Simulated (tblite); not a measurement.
# C2H7BrGaN (SMILES C[N](C)[GaH][Br]): GFN1-xTB

What is the energy difference between two shapes of C2H7BrGaN at GFN1-xTB? 

The calculation is run with tblite 0.8.0.

31 further runs of the same task are left out: 31 set aside as unsound or not needed.

### Step 1. The molecule

The species is C2H7BrGaN (12 atoms), meant as a singlet with charge 0. SMILES: `C[N](C)[GaH][Br]`. The shape was relaxed beforehand at GFN1-xTB. 

Bond lengths: C1–N2 1.467 Å, N2–C3 1.470 Å, N2–Ga4 1.858 Å, Ga4–Br5 2.331 Å, C1–H6 1.097 Å, C1–H7 1.097 Å, C1–H8 1.094 Å, C3–H9 1.097 Å, C3–H10 1.095 Å, C3–H11 1.097 Å, Ga4–H12 1.523 Å. Some angles: C1–N2–C3 110.4°, C1–N2–Ga4 127.4°, C3–N2–Ga4 122.1°, N2–Ga4–Br5 116.5°, N2–C1–H6 111.0°, N2–C1–H7 111.0°, N2–C1–H8 109.8°, N2–C3–H9 111.0°, N2–C3–H10 109.6°, N2–C3–H11 111.0°.

### Step 2. Vibrational wavenumbers at GFN1-xTB

File molecule.xyz:

```xyz
12
start geometry
C     -1.091258    -0.771435     0.449890
N      0.030838     0.041729    -0.030010
C      1.295683    -0.439709     0.542710
Ga    -0.039549     1.491081    -1.189840
Br    -2.148665     2.089707    -1.980697
H     -1.172573    -0.723852     1.543241
H     -0.966165    -1.823077     0.162406
H     -2.026633    -0.403898     0.017459
H      1.277496    -0.382723     1.638291
H      2.123140     0.176456     0.176398
H      1.484416    -1.481986     0.256544
H      1.233269     2.227807    -1.586593
```

File xtb_job.py:

```python
import json
import numpy as np
from tblite.interface import Calculator
from tblite.interface import symbols_to_numbers
from ase.data import atomic_masses

symbols = list(map(str, np.loadtxt("molecule.xyz", skiprows=2, usecols=0, dtype=str, ndmin=1)))
numbers = np.array(symbols_to_numbers(symbols))
positions = np.loadtxt("molecule.xyz", skiprows=2, usecols=(1, 2, 3), ndmin=2) / 0.52917721

tb = Calculator("GFN1-xTB", numbers, positions, charge=0, uhf=0)
tb.set("verbosity", 0)
tb.set("accuracy", 0.01)
res = tb.singlepoint()
h = 0.005  # bohr
n = positions.size
H, D = np.zeros((n, n)), np.zeros((n, 3))
for a in range(n):
    g, d = [], []
    for sign in (1, -1):
        x = positions.ravel().copy()
        x[a] += sign * h
        tb.update(x.reshape(-1, 3))
        y = tb.singlepoint()
        g.append(y.get('gradient').ravel())
        d.append(y.get('dipole'))
    H[a], D[a] = (g[0] - g[1]) / (2 * h), (d[0] - d[1]) / (2 * h)
mass = np.repeat(atomic_masses[numbers], 3)
H = (H + H.T) / 2 / np.sqrt(np.outer(mass, mass))
# project out translations and rotations
com = positions - atomic_masses[numbers] @ positions / atomic_masses[numbers].sum()
T = [np.tile(v, len(numbers)) for v in np.eye(3)] + [np.cross(com, v).ravel() for v in np.eye(3)]
U, sv, _ = np.linalg.svd((np.array(T) * np.sqrt(mass)).T)
Q = U[:, (sv > 1e-3 * sv.max()).sum():]
w, V = np.linalg.eigh(Q.T @ H @ Q)
freq = np.sign(w) * np.sqrt(np.abs(w)) * 5140.487
inten = (((Q @ V).T / np.sqrt(mass)) @ D) ** 2
inten = inten.sum(axis=1) * 974.88
print(f"E = {res.get('energy'):.8f} Eh, max gradient {np.abs(res.get('gradient')).max():.2e} Eh/bohr")
print("mode   frequency/cm^-1   IR/(km/mol)")
for i, (v, s) in enumerate(zip(freq, inten), 1):
    print(f"{i:4d} {v:14.2f} {s:14.3f}")
zpe = freq[freq > 0].sum() / 2 / 219474.63
print(f"imaginary modes: {(freq < -10).sum()}, zero-point energy {zpe:.6f} Eh = {zpe * 2625.4996:.4f} kJ/mol")
out = {k: np.asarray(res.get(k)).tolist() for k in ("energy", "gradient", "charges", "dipole", "orbital-energies", "orbital-occupations")}
out.update(symbols=symbols, positions=(positions * 0.529177210903).tolist(), frequencies=freq.tolist(), intensities=inten.tolist(), zpe=zpe)
json.dump(out, open("results.json", "w"))
```

Started as:

```console
$ python xtb_job.py
```

The program printed:

```text
E = -16.44182772 Eh, max gradient 2.36e-05 Eh/bohr
mode   frequency/cm^-1   IR/(km/mol)
   1         -92.02         66.295
   2          55.70          1.390
   3          84.35          3.870
   4         165.39          4.776
   5         210.70         16.062
   6         225.45         10.357
   7         302.03         20.019
   8         350.75         59.241
   9         351.16         38.095
  10         512.81         57.128
  11         588.77        211.382
  12         952.34         65.138
  13        1041.31          5.272
  14        1087.55          0.014
  15        1129.83          0.000
  16        1143.43         23.106
  17        1237.01          2.411
  18        1393.28          2.652
  19        1401.45          0.565
  20        1458.51          2.197
  21        1463.12         10.700
  22        1481.68          9.275
  23        1483.96          2.131
  24        2035.26        448.608
  25        2950.37         36.017
  26        2951.52         90.570
  27        2958.99        102.475
  28        2962.78          9.744
  29        2998.88         37.255
  30        3012.40         30.325
imaginary modes: 1, zero-point energy 0.086549 Eh = 227.2353 kJ/mol
```

Wall time 2.2 s (1 thread of Intel Xeon at 2.50GHz (Skylake/Cascade Lake), shared host).

### Step 3. The distorted shape: energy and gradient at GFN1-xTB

File job.py:

```python
# GFN1-xTB energy and gradient with ASE
import json
import numpy as np
from ase import Atoms
from ase.units import Bohr
from tblite.ase import TBLite
from ase.units import Debye

system = Atoms(["C", "N", "C", "Ga", "Br", "H", "H", "H", "H", "H", "H", "H"], positions=Bohr * np.array([
    [-2.182193, -0.800384, 0.955287],
    [-0.030740, 0.645823, 0.126831],
    [2.329906, -0.224018, 1.170905],
    [-0.171525, 3.308447, -2.009505],
    [-4.137304, 4.345718, -3.424342],
    [-2.386473, -0.729330, 3.020757],
    [-1.996433, -2.798580, 0.420305],
    [-3.918852, -0.073028, 0.116059],
    [2.323292, -0.128397, 3.245824],
    [3.906882, 0.924180, 0.493249],
    [2.825896, -2.788480, 0.486982],
    [2.178539, 4.827787, -2.866684],
]))
start = system.get_positions()

system.calc = TBLite(
    method="GFN1-xTB",
    charge=0,
    multiplicity=1,
    accuracy=0.1,
    spin_polarization=1.0,
)
print(f"E: {system.get_potential_energy():.6f} eV")
print(f"Dipole: {np.linalg.norm(system.get_dipole_moment()) / Debye:.4f} D")
for a, q in zip(system, system.get_charges()):
    print(f"{a.symbol}{a.index + 1} {q:+.4f}")
print("Forces (eV/angstrom):")
for a, F in zip(system, system.get_forces()):
    print(f"{a.symbol:<2} {F[0]:11.6f} {F[1]:11.6f} {F[2]:11.6f}")
json.dump(dict(energy=system.get_potential_energy(), forces=system.get_forces().tolist(), dipole=system.get_dipole_moment().tolist(), charges=system.get_charges().tolist(),
               symbols=system.get_chemical_symbols(), start=start.tolist(), final=system.positions.tolist()), open("results.json", "w"))
```

Started as:

```console
$ python job.py
```

The program printed:

```text
------------------------------------------------------------
  cycle        total energy    energy error   density error
------------------------------------------------------------
      1     -16.31263980668  -1.6440744E+01   3.6357107E-01
      2     -16.40467032184  -9.2030515E-02   1.9537216E-01
      3     -16.40435052563   3.1979621E-04   6.5156002E-02
      4     -16.40471573114  -3.6520551E-04   1.3388354E-02
      5     -16.40627159134  -1.5558602E-03   2.1486254E-03
      6     -16.40631891355  -4.7322211E-05   1.9831541E-04
      7     -16.40631908858  -1.7503555E-07   4.5519327E-05
      8     -16.40631909335  -4.7631765E-09   1.0698618E-05
      9     -16.40631909362  -2.7809577E-10   5.5286562E-06
     10     -16.40631909365  -3.0297542E-11   2.9322888E-06
     11     -16.40631909371  -5.3894667E-11   2.5598396E-07
------------------------------------------------------------

 total:                                   0.037 sec
E: -446.438682 eV
Dipole: 2.3487 D
C1 +0.0743
N2 -0.4120
C3 +0.1010
Ga4 +0.3845
Br5 -0.1020
H6 +0.0114
H7 +0.0139
H8 +0.0221
H9 +0.0127
H10 +0.0221
H11 -0.0350
H12 -0.0931
Forces (eV/angstrom):
C    -0.348168   -0.594130    0.488874
N     0.634938   -0.245103    0.098966
C     0.473013   -3.171507   -0.555509
Ga    0.820207    0.810699   -0.616607
Br   -0.651703    0.211365   -0.245455
H    -0.024365   -0.004799    0.025558
H     0.018591   -0.020645   -0.025139
H    -0.048159    0.055676   -0.047179
H     0.020551   -0.381849   -0.156339
H     0.005847   -0.204894   -0.163805
H    -0.671697    3.756991    1.047341
H    -0.229054   -0.211803    0.149293
```

Wall time 0.53 s (1 thread of Intel Xeon at 2.50GHz (Skylake/Cascade Lake), shared host).

### Step 4. Outcome

At GFN1-xTB:

| quantity | value |
| --- | --- |
| first shape: total energy | -16.44183 Eh |
| first shape: dipole moment | 2.69 D |
| first shape: HOMO energy | -9.67 eV |
| first shape: LUMO energy | -5.69 eV |
| first shape: HOMO–LUMO gap | 3.98 eV |
| first shape: largest force on an atom | 0.002 eV/Å |
| first shape: lowest harmonic wavenumber | 92i cm⁻¹ (imaginary) |
| first shape: highest harmonic wavenumber | 3012 cm⁻¹ |
| distorted shape: total energy | -16.40632 Eh |
| distorted shape: dipole moment | 2.35 D |
| distorted shape: largest force on an atom | 3.958 eV/Å |
| energy change with the atoms displaced | 0.966 eV |

What this shows: With the atoms displaced the energy rises by 0.97 eV (93.2 kJ/mol). 1 mode is imaginary (lowest 92i cm⁻¹): a first-order saddle point. Mulliken charges (first shape) run from -0.43 on N2 to +0.38 on Ga4.
